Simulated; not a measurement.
# Ta2S3: a trial structure relaxed, part 4 of 4

Where does this trial cell of Ta2S3 go when cell and atoms are let free?

DFT PBE, scalar-relativistic, plane waves, PAW. Earlier steps stand in the parts before.

### Step 6. Final relaxation

The end of the coarse run is made exact in the group found at a tolerance of 0.06 Å and reduced to its primitive cell.

input.yaml reads:

```yaml
crystal:
  lattice:
    - [4.7400155931, 0.0, 0.0]
    - [0.0, 4.7400155931, 0.0]
    - [0.0, 0.0, 4.7400155931]
  atoms:
    - { symbol: Ta, position: [0.5, 0.5, 0.5], spin: 1.47 }
    - { symbol: Ta, position: [0.0, 0.0, 0.0], spin: 1.47 }
    - { symbol: S, position: [0.5, 0.0, 0.0] }
    - { symbol: S, position: [0.0, 0.5, 0.0] }
    - { symbol: S, position: [0.0, 0.0, 0.5] }
basis:
  ecutwfc: 420
kpoints:
  mp_grid: { grid: [8, 8, 8] }
hamiltonian:
  xc: pbe
scf:
  occupations: { method: gaussian, width: 0.1 }
output:
  forces: true
  stress: true
  eigenvalues: true
  populations: true
magnetization:
  spin_polarized: true
relax:
  adjacent_minimum: "off"
  f_tol: 0.01
  max_steps: 80
  cell: { stress_tol: 0.05 }
```

Command:

```bash
$ dft run input.yaml --threads 1 --pin off --max-ram 2560MiB --backend cpu --events-out ev --progress --plain --runs-dir out
```

Output:

```text
Warning: RAYON_NUM_THREADS=1 ignored (pool sized by the plan → 1); use --threads N
Engine: dft, aarch64-unknown-linux-gnu
Pseudopotentials: kind: paw
Pseudopotential: Ta, paw, valence charge 13, recommended cutoff 420 eV (normal), Ta.paw
Pseudopotential: S, paw, valence charge 6, recommended cutoff 420 eV (normal), S.paw
Functional definition: PBE
  parameter kappa = 0.804
  parameter beta = 0.06672455060314922
  exchange = pbe_x(kappa = kappa, mu = beta*pi^2/3)
  correlation = pbe_c(beta = beta)
Crystal: 5 atoms, lattice volume = 106.497 Å³
Basis set: ecut = 420 eV, 2103 PW (Γ), exchange–correlation on 64×64×64 points (8 copies of the dense FFT grid, shifted against one another)
Bands: 29, of which v1, the nominal top of the filled ones, is band 22 counted from 1 (21 counted from 0)
Symmetry: 48 space group operations
Space group: Pm-3m (ITA 221), of the structure as read, at distance tolerance 4.7e-5 Å
Magnetic group: BNS 221.92 (UNI 1594), of the structure as read, at distance tolerance 4.7e-5 Å
k-points: 35 of 512
Non-local potential: Ta, projectors of the file, l = 0: 3, l = 1: 2, l = 2: 2, l = 3: 1
Non-local potential: S, projectors of the file, l = 0: 2, l = 1: 2, l = 2: 2
PAW form: soft (Blöchl's): semilocal exchange-correlation on the pseudo side does not see the compensation charge
PAW one-centre angular grid: Ta, 590 points (default); XC on 64 Gauss nodes
PAW one-centre angular grid: S, 110 points (default); XC on 64 Gauss nodes
Initial density: superposition of atomic densities (chi_scale 0.1, normalization cell, long waves kept (reshape's long-wave potential 0.00 eV rms))
Starting moments: Σ|m| = 2.94 μB on 2 of 5 sites
Initial wavefunctions: pseudopotential atomic-orbital guess
Functional: x = pbe(κ = 0.804, μ = 0.2195149727645171), c = pbe(β = 0.06672455060314922)
iter 1 solved again at ethr=2.18e-3 eV; its pass at ethr=3.10e-3 eV (dr2=9.61e-1 eV) is discarded
SCF iter   1: F=—  HF=-22568.158396 eV  |F-HF|=—  |Δ(HF+E_count)|=         —  Δρ=2.00e-2 (↑1.63e-2 ↓2.00e-2)  dr2=9.76e-1  dr2_m=1.07e-1  M=2.509 μB ∫|m|=2.718 μB  β_m=0.30  ethr=2.18e-3  ⟨swp⟩=1.0  Hψ=22769  notcnv=0
Mixer restart at iter 1: flushing history
automatic band count: the SCF goes on with 34 bands, as 29 were too few: the levels above may hold too much charge
preconditioner: auto → Kerker (q_TF=auto, 2.355 Å⁻¹)  [metal: Δε(μ)=0.010 eV  Ē_g=8.528 eV  σ=0.100 eV  W_gap=0.06  n_scr=26 (ndim 8)  ℏωp=19.0 eV  f_vac=0.000  D(μ)=6.51/eV (n_scr^D=80)]
spin=Collinear: Kerker preconditioning applied to the charge; magnetization (m = ρ↑ − ρ↓) channel mixes plain (no charge-response kernel on spin).
SCF iter   2: F=—  HF=-22568.247737 eV  |F-HF|=—  |Δ(HF+E_count)|=   8.93e-2  Δρ=1.58e-2 (↑1.28e-2 ↓1.58e-2)  dr2=6.32e-1  dr2_m=7.70e-2  M=2.556 μB ∫|m|=2.775 μB  β_m=0.62  ethr=2.18e-3  ⟨swp⟩=1.0  Hψ=2380  notcnv=0
SCF iter   3: F=—  HF=-22568.459619 eV  |F-HF|=—  |Δ(HF+E_count)|=   2.12e-1  Δρ=5.76e-3 (↑5.76e-3 ↓3.94e-3)  dr2=1.80e-2  dr2_m=2.00e-2  M=2.869 μB ∫|m|=3.130 μB  β_m=0.82  ethr=1.44e-3  ⟨swp⟩=2.6  Hψ=4276  notcnv=0  defer=40
SCF iter   4: F=—  HF=-22568.616505 eV  |F-HF|=—  |Δ(HF+E_count)|=         —  Δρ=7.80e-3 (↑7.80e-3 ↓3.22e-3)  dr2=7.70e-2  dr2_m=2.77e-2  M=3.023 μB ∫|m|=3.359 μB  β_m=0.82  ethr=4.09e-5  ⟨swp⟩=2.0  Hψ=4088  notcnv=0  defer=130
Mixer restart at iter 4: flushing history
SCF iter   5: F=—  HF=-22568.635006 eV  |F-HF|=—  |Δ(HF+E_count)|=         —  Δρ=2.80e-3 (↑2.80e-3 ↓9.84e-4)  dr2=2.18e-2  dr2_m=2.49e-3  M=3.068 μB ∫|m|=3.434 μB  β_m=0.82  ethr=4.09e-5  ⟨swp⟩=2.0  Hψ=3953  notcnv=0  defer=214
Mixer restart at iter 5: flushing history
SCF iter   6: F=—  HF=-22568.632274 eV  |F-HF|=—  |Δ(HF+E_count)|=   2.73e-3  Δρ=6.74e-4 (↑6.74e-4 ↓5.56e-4)  dr2=1.32e-3  dr2_m=1.80e-4  M=3.095 μB ∫|m|=3.465 μB  β_m=0.91  ethr=4.09e-5  ⟨swp⟩=2.1  Hψ=2782  notcnv=0  defer=252
SCF iter   7: F=—  HF=-22568.634563 eV  |F-HF|=—  |Δ(HF+E_count)|=   2.29e-3  Δρ=5.34e-4 (↑5.34e-4 ↓2.10e-4)  dr2=1.56e-3  dr2_m=5.84e-5  M=3.104 μB ∫|m|=3.476 μB  β_m=0.91  ethr=3.00e-6  ⟨swp⟩=2.2  Hψ=3329  notcnv=0  defer=251
SCF iter   8: F=—  HF=-22568.634760 eV  |F-HF|=—  |Δ(HF+E_count)|=   1.97e-4  Δρ=1.52e-4 (↑1.52e-4 ↓1.51e-4)  dr2=5.70e-5  dr2_m=1.43e-5  M=3.101 μB ∫|m|=3.476 μB  β_m=0.96  ethr=3.00e-6  ⟨swp⟩=2.4  Hψ=3245  notcnv=0  defer=251
SCF iter   9: F=—  HF=-22568.634495 eV  |F-HF|=—  |Δ(HF+E_count)|=   2.65e-4  Δρ=3.03e-5 (↑3.03e-5 ↓2.05e-5)  dr2=4.47e-6  dr2_m=1.00e-7  M=3.104 μB ∫|m|=3.483 μB  β_m=0.98  ethr=1.30e-7  ⟨swp⟩=2.0  Hψ=3704  notcnv=0  defer=251
SCF iter  10: F=—  HF=-22568.634497 eV  |F-HF|=—  |Δ(HF+E_count)|=   2.04e-6  Δρ=8.87e-6 (↑6.40e-6 ↓8.87e-6)  dr2=3.84e-7  dr2_m=1.11e-8  M=3.104 μB ∫|m|=3.483 μB  β_m=0.99  ethr=1.02e-8  ⟨swp⟩=2.1  Hψ=2830  notcnv=0  defer=251
SCF iter  11: F=—  HF=-22568.634497 eV  |F-HF|=—  |Δ(HF+E_count)|=   1.95e-7  Δρ=4.20e-6 (↑4.20e-6 ↓1.72e-6)  dr2=6.83e-8  dr2_m=2.60e-9  M=3.104 μB ∫|m|=3.482 μB  β_m=0.99  ethr=8.72e-10  ⟨swp⟩=2.0  Hψ=3333  notcnv=0  defer=251
SCF iter  12: F=-22568.634498 eV  HF=-22568.634498 eV  |F-HF|=2.94e-8  |Δ(HF+E_count)|=   5.35e-8  Δρ=3.24e-6 (↑3.24e-6 ↓1.35e-6)  dr2=3.86e-8  dr2_m=1.40e-9  M=3.104 μB ∫|m|=3.482 μB  ethr=1.55e-10  ⟨swp⟩=7.2  Hψ=9960  notcnv=0
SCF 1 converged in 12 iterations: F = -22568.634498 eV  dr2 = 3.86e-8
relax step   1: F+E_penalty+E_count = -22568.63449751 eV  Δ(F+E_penalty+E_count) = +0.000e0 eV  max|allowed force component| = 4.378e-29 eV/Å  Δτ_max = 0.0000 Å  P = -0.737 GPa  Ω = 106.497 Å³  (12 SCF iters, dr2 threshold 1.00e-7 eV, accepted)
Crystal: 5 atoms, lattice volume = 105.571 Å³
Bands: 34, of which v1, the nominal top of the filled ones, is band 22 counted from 1 (21 counted from 0)
Initial density: handed on by an earlier stage of this run
Starting moments: Σ|m| = 2.94 μB on 2 of 5 sites; this step starts from the density that it was given
Initial wavefunctions: those handed on with the density
iter 1 solved again at ethr=4.39e-7 eV; its pass at ethr=3.10e-3 eV (dr2=1.93e-4 eV) is discarded
SCF iter   1: F=—  HF=-22568.635366 eV  |F-HF|=—  |Δ(HF+E_count)|=         —  Δρ=3.68e-4 (↑3.26e-4 ↓3.68e-4)  dr2=1.91e-4  dr2_m=6.36e-5  M=3.093 μB ∫|m|=3.463 μB  β_m=0.65  ethr=4.39e-7  ⟨swp⟩=2.2  Hψ=10831  notcnv=0
preconditioner: auto → Kerker (q_TF=auto, 1.923 Å⁻¹)  [metal: Δε(μ)=0.014 eV  Ē_g=8.647 eV  σ=0.100 eV  W_gap=0.08  n_scr=18 (ndim 8)  ℏωp=19.1 eV  f_vac=0.000  D(μ)=4.16/eV (n_scr^D=32)]
spin=Collinear: Kerker preconditioning applied to the charge; magnetization (m = ρ↑ − ρ↓) channel mixes plain (no charge-response kernel on spin).
SCF iter   2: F=—  HF=-22568.636116 eV  |F-HF|=—  |Δ(HF+E_count)|=   7.50e-4  Δρ=1.59e-4 (↑1.31e-4 ↓1.59e-4)  dr2=1.14e-4  dr2_m=8.91e-6  M=3.096 μB ∫|m|=3.465 μB  β_m=0.65  ethr=4.34e-7  ⟨swp⟩=2.2  Hψ=3228  notcnv=0
SCF iter   3: F=—  HF=-22568.636353 eV  |F-HF|=—  |Δ(HF+E_count)|=   2.37e-4  Δρ=8.63e-5 (↑8.21e-5 ↓8.63e-5)  dr2=9.77e-5  dr2_m=1.20e-6  M=3.097 μB ∫|m|=3.466 μB  β_m=0.82  ethr=2.59e-7  ⟨swp⟩=2.3  Hψ=3139  notcnv=0
SCF iter   4: F=—  HF=-22568.636359 eV  |F-HF|=—  |Δ(HF+E_count)|=   6.17e-6  Δρ=4.46e-5 (↑4.46e-5 ↓2.20e-5)  dr2=9.81e-6  dr2_m=2.89e-7  M=3.097 μB ∫|m|=3.468 μB  β_m=0.88  ethr=2.22e-7  ⟨swp⟩=2.5  Hψ=3783  notcnv=0
SCF iter   5: F=—  HF=-22568.636397 eV  |F-HF|=—  |Δ(HF+E_count)|=   3.83e-5  Δρ=2.69e-5 (↑2.69e-5 ↓7.52e-6)  dr2=3.84e-6  dr2_m=1.09e-7  M=3.097 μB ∫|m|=3.468 μB  β_m=0.94  ethr=2.23e-8  ⟨swp⟩=2.1  Hψ=3640  notcnv=0
SCF iter   6: F=—  HF=-22568.636403 eV  |F-HF|=—  |Δ(HF+E_count)|=   6.03e-6  Δρ=7.30e-6 (↑7.30e-6 ↓2.66e-6)  dr2=1.87e-7  dr2_m=1.13e-8  M=3.097 μB ∫|m|=3.468 μB  β_m=0.97  ethr=8.73e-9  ⟨swp⟩=2.4  Hψ=3763  notcnv=0
SCF iter   7: F=-22568.636403 eV  HF=-22568.636403 eV  |F-HF|=4.12e-7  |Δ(HF+E_count)|=   3.38e-7  Δρ=8.59e-6 (↑8.59e-6 ↓2.74e-6)  dr2=4.52e-7  dr2_m=1.04e-8  M=3.098 μB ∫|m|=3.468 μB  ethr=4.26e-10  ⟨swp⟩=2.0  Hψ=7310  notcnv=0
SCF 2 converged in 7 iterations: F = -22568.636403 eV  dr2 = 4.52e-7
relax step   2: F+E_penalty+E_count = -22568.63640303 eV  Δ(F+E_penalty+E_count) = -1.906e-3 eV  max|allowed force component| = 3.714e-30 eV/Å  Δτ_max = 0.0000 Å  P = +0.135 GPa  Ω = 105.571 Å³  energy of the carried Pulay correction = +1.422e-4 eV  (7 SCF iters, dr2 threshold 5.00e-7 eV, accepted)
Crystal: 5 atoms, lattice volume = 105.713 Å³
iter 1 solved again at ethr=1.09e-8 eV; its pass at ethr=3.10e-3 eV (dr2=4.80e-6 eV) is discarded
SCF iter   1: F=—  HF=-22568.636414 eV  |F-HF|=—  |Δ(HF+E_count)|=         —  Δρ=5.71e-5 (↑5.05e-5 ↓5.71e-5)  dr2=4.63e-6  dr2_m=1.54e-6  M=3.099 μB ∫|m|=3.471 μB  β_m=0.65  ethr=1.09e-8  ⟨swp⟩=2.2  Hψ=10768  notcnv=0
preconditioner: auto → Kerker (q_TF=auto, 1.922 Å⁻¹)  [metal: Δε(μ)=0.015 eV  Ē_g=8.635 eV  σ=0.100 eV  W_gap=0.08  n_scr=18 (ndim 8)  ℏωp=19.1 eV  f_vac=0.000  D(μ)=4.14/eV (n_scr^D=32)]
spin=Collinear: Kerker preconditioning applied to the charge; magnetization (m = ρ↑ − ρ↓) channel mixes plain (no charge-response kernel on spin).
SCF iter   2: F=—  HF=-22568.636433 eV  |F-HF|=—  |Δ(HF+E_count)|=   1.89e-5  Δρ=2.50e-5 (↑2.08e-5 ↓2.50e-5)  dr2=3.07e-6  dr2_m=2.17e-7  M=3.099 μB ∫|m|=3.471 μB  β_m=0.65  ethr=1.05e-8  ⟨swp⟩=2.3  Hψ=3246  notcnv=0
SCF iter   3: F=—  HF=-22568.636439 eV  |F-HF|=—  |Δ(HF+E_count)|=   5.80e-6  Δρ=1.40e-5 (↑1.36e-5 ↓1.40e-5)  dr2=2.60e-6  dr2_m=3.28e-8  M=3.099 μB ∫|m|=3.471 μB  β_m=0.82  ethr=6.97e-9  ⟨swp⟩=2.1  Hψ=2926  notcnv=0
SCF iter   4: F=—  HF=-22568.636439 eV  |F-HF|=—  |Δ(HF+E_count)|=   2.14e-7  Δρ=7.44e-6 (↑7.44e-6 ↓3.39e-6)  dr2=2.84e-7  dr2_m=8.12e-9  M=3.099 μB ∫|m|=3.470 μB  β_m=0.88  ethr=5.92e-9  ⟨swp⟩=2.5  Hψ=3784  notcnv=0
SCF iter   5: F=—  HF=-22568.636440 eV  |F-HF|=—  |Δ(HF+E_count)|=   9.87e-7  Δρ=4.40e-6 (↑4.40e-6 ↓1.22e-6)  dr2=1.03e-7  dr2_m=2.91e-9  M=3.099 μB ∫|m|=3.470 μB  β_m=0.94  ethr=6.46e-10  ⟨swp⟩=2.1  Hψ=3577  notcnv=0
SCF iter   6: F=—  HF=-22568.636440 eV  |F-HF|=—  |Δ(HF+E_count)|=   1.62e-7  Δρ=9.98e-7 (↑9.98e-7 ↓4.44e-7)  dr2=3.28e-9  dr2_m=2.25e-10  M=3.099 μB ∫|m|=3.470 μB  β_m=0.97  ethr=2.35e-10  ⟨swp⟩=2.3  Hψ=3726  notcnv=0
SCF iter   7: F=-22568.636440 eV  HF=-22568.636440 eV  |F-HF|=1.08e-8  |Δ(HF+E_count)|=   6.32e-9  Δρ=1.39e-6 (↑1.39e-6 ↓4.44e-7)  dr2=1.18e-8  dr2_m=2.70e-10  M=3.099 μB ∫|m|=3.470 μB  ethr=7.46e-12  ⟨swp⟩=1.7  Hψ=6300  notcnv=0
SCF 3 converged in 7 iterations: F = -22568.636440 eV  dr2 = 1.18e-8
relax step   3: F+E_penalty+E_count = -22568.63643986 eV  Δ(F+E_penalty+E_count) = -3.683e-5 eV  max|allowed force component| = 1.806e-29 eV/Å  Δτ_max = 0.0000 Å  P = -0.003 GPa  Ω = 105.713 Å³  energy of the carried Pulay correction = +1.202e-4 eV  (7 SCF iters, dr2 threshold 4.57e-8 eV, accepted)
Initial wavefunctions: pseudopotential atomic-orbital guess (no wavefunctions were taken with the density)
iter 1 solved again at ethr=6.38e-8 eV; its pass at ethr=3.10e-3 eV (dr2=2.81e-5 eV) is discarded
SCF iter   1: F=—  HF=-22568.636329 eV  |F-HF|=—  |Δ(HF+E_count)|=         —  Δρ=4.37e-6 (↑4.09e-6 ↓4.37e-6)  dr2=9.48e-9  dr2_m=8.44e-10  M=3.099 μB ∫|m|=3.470 μB  β_m=0.65  ethr=6.38e-8  ⟨swp⟩=3.0  Hψ=16851  notcnv=0
preconditioner: auto → Kerker (q_TF=auto, 1.922 Å⁻¹)  [metal: Δε(μ)=0.015 eV  Ē_g=8.636 eV  σ=0.100 eV  W_gap=0.08  n_scr=18 (ndim 8)  ℏωp=19.1 eV  f_vac=0.000  D(μ)=4.15/eV (n_scr^D=32)]
spin=Collinear: Kerker preconditioning applied to the charge; magnetization (m = ρ↑ − ρ↓) channel mixes plain (no charge-response kernel on spin).
SCF iter   2: F=—  HF=-22568.636328 eV  |F-HF|=—  |Δ(HF+E_count)|=   5.83e-7  Δρ=1.63e-6 (↑1.51e-6 ↓1.63e-6)  dr2=1.38e-9  dr2_m=1.23e-10  M=3.099 μB ∫|m|=3.470 μB  β_m=0.65  ethr=2.15e-11  ⟨swp⟩=2.8  Hψ=4205  notcnv=0
SCF iter   3: F=—  HF=-22568.636328 eV  |F-HF|=—  |Δ(HF+E_count)|=   2.30e-9  Δρ=1.68e-7 (↑1.68e-7 ↓1.49e-7)  dr2=5.38e-11  dr2_m=9.48e-12  M=3.099 μB ∫|m|=3.470 μB  β_m=0.74  ethr=3.14e-12  ⟨swp⟩=2.5  Hψ=3898  notcnv=0
SCF iter   4: F=—  HF=-22568.636328 eV  |F-HF|=—  |Δ(HF+E_count)|=  6.55e-11  Δρ=6.09e-8 (↑6.09e-8 ↓5.37e-8)  dr2=8.98e-12  dr2_m=1.83e-12  M=3.099 μB ∫|m|=3.470 μB  β_m=0.87  ethr=1.00e-12  ⟨swp⟩=1.1  Hψ=2384  notcnv=0
SCF iter   5: F=-22568.636328 eV  HF=-22568.636328 eV  |F-HF|=2.18e-11  |Δ(HF+E_count)|=  1.09e-11  Δρ=5.48e-8 (↑5.48e-8 ↓2.02e-8)  dr2=1.82e-11  dr2_m=3.67e-13  M=3.099 μB ∫|m|=3.470 μB  ethr=1.00e-12  ⟨swp⟩=3.1  Hψ=7243  notcnv=0
SCF 4 converged in 5 iterations: F = -22568.636328 eV  dr2 = 1.82e-11
relax step   4: F+E_penalty+E_count = -22568.63632802 eV  Δ(F+E_penalty+E_count) = +1.118e-4 eV  max|allowed force component| = 7.047e-30 eV/Å  Δτ_max = 0.0000 Å  P = -0.004 GPa  Ω = 105.713 Å³  stress off target by 3.84e-3 GPa  SCF on the basis re-selected at this cell (its energy is not comparable with the rows above)  (5 SCF iters)
basis re-selected at this cell: Δ(F+E_penalty+E_count) = +1.118e-4 eV, ΔP = -0.001 GPa vs the last step (what re-selecting the basis moved, of the pressure what is left beyond the Pulay correction that the steps carried, after the strain that the cell walked since its last selection, with what the two solves' SCF thresholds leave and, on support functions, any second-order correction that the steps lacked; it is no measure of the basis error at this ecutwfc). This SCF's stress stands 3.84e-3 GPa from its target on what of the cell is left free (relax.cell.stress_tol is 5.00e-2 GPa) and its largest allowed force component is 7.05e-30 eV/Å (relax.f_tol is 1.00e-2 eV/Å): within both
SCF converged after 5 iterations
Magnetization: 3.0986 μB (23.5493 up, 20.4507 down)
Absolute magnetization: 3.4700 μB (∫|ρ↑−ρ↓|, with the PAW one-centre terms)
Spin contamination: 0.1160 ħ² per cell (⟨S²⟩ above its minimum at these occupations)
Per-site moments (μB) at R_I (Å): [(2.3400632742556517, 1.379172578460373), (0.11319982086580552, 0.9752222826558656), (-0.045664875393542005, 0.9752222826558656), (-0.04566487539354201, 0.9752222826558656), (-0.04566487539354194, 0.9752222826558656)]
Free energy (F): -22568.636328 eV
Harris-Foulkes:  -22568.636328 eV  (|F-HF|=2.18e-11)
Internal energy: -22568.615591 eV  (E = F + TS)
E sigma→0 (E₀):  -22568.625960 eV
Entropy (-TS):   -0.020737 eV (-4.147 meV/atom)
Fermi energy:    10.488730 eV
--- Per-component energies (eV) ---
  E_band       = -401.733636
  E_kinetic    = 1050.881481
  E_local      = -2139.207044  (includes V_loc(G=0)·N_el)
  E_nonlocal   = 113.640946
  E_hartree    = 739.606026
  E_xc         = -725.410568
  E_vxc        = -666.737308  (∫ρ·V_xc dr)
  E_paw        = -18593.454770  (= ΣΔE_a)
  E_vpaw       = -239.524149  (= ΣTr[D̂ρ^β])
  E_aug_tail   = 0.000314  (compensation charges beyond the density's cutoff)
  E_ewald      = -3014.671976
  E_smearing   = -0.020737  (= −TS)
  E_closure    = 0.000000  (closes the sum)
  Σ components = -22568.636328   (vs F -22568.636328, Δ=0.00e0)
--- Forces (eV/Å), atoms counted from 1 ---
  atom   1  Ta     0.00000000    -0.00000000     0.00000000
  atom   2  Ta     0.00000000    -0.00000000    -0.00000000
  atom   3  S      0.00000000     0.00000000     0.00000000
  atom   4  S     -0.00000000    -0.00000000     0.00000000
  atom   5  S      0.00000000     0.00000000    -0.00000000
  max |Σ_I F_I| component: 1.34e-29 eV/Å
--- Stress (GPa, compression-positive) ---
       -0.003844       0.000000       0.000000
        0.000000      -0.003844      -0.000000
        0.000000      -0.000000      -0.003844
  P = ⅓ Tr σ = -0.0038 GPa (-0.038 kbar)
--- Band table (eV; the first three rows and the last of 70) ---
  k-point 0 ↑: bands = ["-59.1710", "-58.5409", "-25.7582", "-25.7582", "-25.7582", "-25.1503", "-25.1503", "-25.1503", "-4.4258", "-2.7689", "-2.7689", "5.4094", "5.4094", "5.4094", "8.0701", "8.0701", "8.0701", "8.6635", "8.6821", "8.6821", "8.6821", "8.8282", "8.8282", "8.8282", "9.2216", "9.2216", "10.5164", "10.5164", "10.5164", "12.2893", "12.2893", "14.9505", "17.5230", "17.5230"]
  k-point 1 ↑: bands = ["-59.1710", "-58.5409", "-25.7585", "-25.7581", "-25.7581", "-25.1521", "-25.1503", "-25.1503", "-4.3542", "-2.7619", "-2.7533", "5.1416", "5.4262", "5.4262", "7.5025", "7.5025", "7.7100", "7.9457", "8.6327", "8.6327", "8.7343", "9.2554", "9.3359", "9.4722", "9.4722", "9.6439", "10.4409", "10.7383", "10.7383", "12.2785", "12.8063", "15.3899", "16.7637", "17.6606"]
  k-point 2 ↑: bands = ["-59.1710", "-58.5409", "-25.7592", "-25.7580", "-25.7580", "-25.1565", "-25.1502", "-25.1502", "-4.1705", "-2.7450", "-2.7183", "4.6245", "5.4857", "5.4857", "6.8022", "6.8308", "6.8308", "7.1943", "8.4873", "8.4873", "8.8827", "9.5818", "10.1826", "10.2370", "10.3196", "10.3870", "10.3870", "11.3008", "11.3008", "12.2403", "13.2617", "15.5341", "16.8815", "16.9962"]
  k-point 34 ↓: bands = ["-58.4673", "-58.2364", "-25.0589", "-25.0589", "-25.0589", "-24.4518", "-24.4518", "-24.4518", "-2.5665", "-2.5665", "-2.5665", "2.7701", "4.4726", "4.4726", "4.4726", "4.6659", "4.6659", "9.4889", "9.4889", "9.4889", "10.0901", "11.6500", "11.6500", "11.6500", "12.2600", "12.2600", "12.9713", "12.9713", "12.9713", "17.0714", "17.0714", "17.0714", "18.4021", "18.4021"]
--- Relaxed structure (3 steps of the walk, 3 accepted, 1 SCFs on fresh bases) ---
  F+E_penalty+E_count = -22568.63632802 eV   max|allowed force component| = 7.047e-30 eV/Å   (the final SCF, on the basis selected at the relaxed cell)
  cell:  # Å, volume = 105.7131 Å³
    - [4.7283504613617735, 8.024708101613483e-35, 1.6049416203226966e-34]
    - [8.024708101613483e-35, 4.7283504613617735, 0.0]
    - [1.6049416203226966e-34, 0.0, 4.7283504613617735]
  atoms:
    - { symbol: Ta, position: [0.49999999999999994, 0.49999999999999994, 0.49999999999999994] }
    - { symbol: Ta, position: [-2.810045728040192e-47, -4.020805705528974e-37, -1.0581067646198777e-37] }
    - { symbol: S, position: [0.49999999999999994, -2.433645558638603e-37, -1.0581067646198482e-37] }
    - { symbol: S, position: [-8.464854117016758e-37, 0.49999999999999994, 1.0581067646371997e-37] }
    - { symbol: S, position: [-1.692970823404891e-36, -5.078912470204667e-37, 0.49999999999999994] }
--- Löwdin populations: 5 sites ---
  site symbol       q [e]    m [muB]
     0     Ta     12.3258     3.0738
     1     Ta     12.5379     0.2066
     2      S      6.2884    -0.0844
     3      S      6.2884    -0.0844
     4      S      6.2884    -0.0844
  spilling = 0.006161 (of n_electrons = 44.000000)
```

Run time: 52 s. Hardware: 1 thread of Arm Neoverse V2, shared host; peak memory 0.5 GiB.

Step by step:

```
step  E - E(step 1) (eV/cell)  largest force component (eV/Å)  pressure (GPa)  volume (Å³)
   1                   0.0000                          0.0000           -0.74       106.50
   2                  -0.0019                          0.0000            0.14       105.57
   3                  -0.0019                          0.0000            0.00       105.71
   4                  -0.0018                          0.0000            0.00       105.71
```

Step 1 is the start. Step 4 repeats the geometry before it on a plane-wave basis chosen anew for that cell, so its energy need not be comparable with the rows above.

|  | before | after | change |
| --- | --- | --- | --- |
| a (Å) | 4.740 | 4.728 | -0.2 % |
| b (Å) | 4.740 | 4.728 | -0.2 % |
| c (Å) | 4.740 | 4.728 | -0.2 % |
| volume (Å³/atom) | 21.30 | 21.14 | -0.7 % |
| shortest distance (Å) | 2.370 | 2.364 | -0.2 % |
| space group (0.01 Å) | Pm-3m | Pm-3m | same |

The run keeps the 48 symmetry operations of the start, so it could not have lowered the symmetry.

By site:

| atom | moment in the atom's sphere (μB) | Löwdin electrons |
| --- | --- | --- |
| Ta1 | 2.34 | 12.33 |
| Ta2 | 0.11 | 12.54 |
| S3 | -0.05 | 6.29 |
| S4 | -0.05 | 6.29 |
| S5 | -0.05 | 6.29 |

The Löwdin counts miss 0.27 of the 44 electrons, which the atomic orbitals do not span, so they are no charges.

### Step 7. Outcome

The summary covers parts 1 to 4. Changes of volume or cell count from the first structure of part 1.

| quantity | value |
| --- | --- |
| symmetry at the end (tolerance 0.05 Å) | space group Pm-3m (No. 221) |
| conventional cell | a = 4.728 Å, b = 4.728 Å, c = 4.728 Å, α = 90.00°, β = 90.00°, γ = 90.00° |
| volume | 21.14 Å³/atom |
| energy over the elements | +0.41 eV/atom |
| gap on the mesh | none (metal) |
| total moment | 3.10 μB/cell |

**Reading.** The symmetry goes from space group P4/mmm (No. 123) to space group Pm-3m (No. 221), and the volume per atom shrinks by 17.6 % from the first guess. With a positive formation energy it can't be a ground state. No finished test with a distortion of lower symmetry is shown, so the end may be a saddle point. Spin-orbit coupling is left out for Ta. Other magnetic orders were not searched.
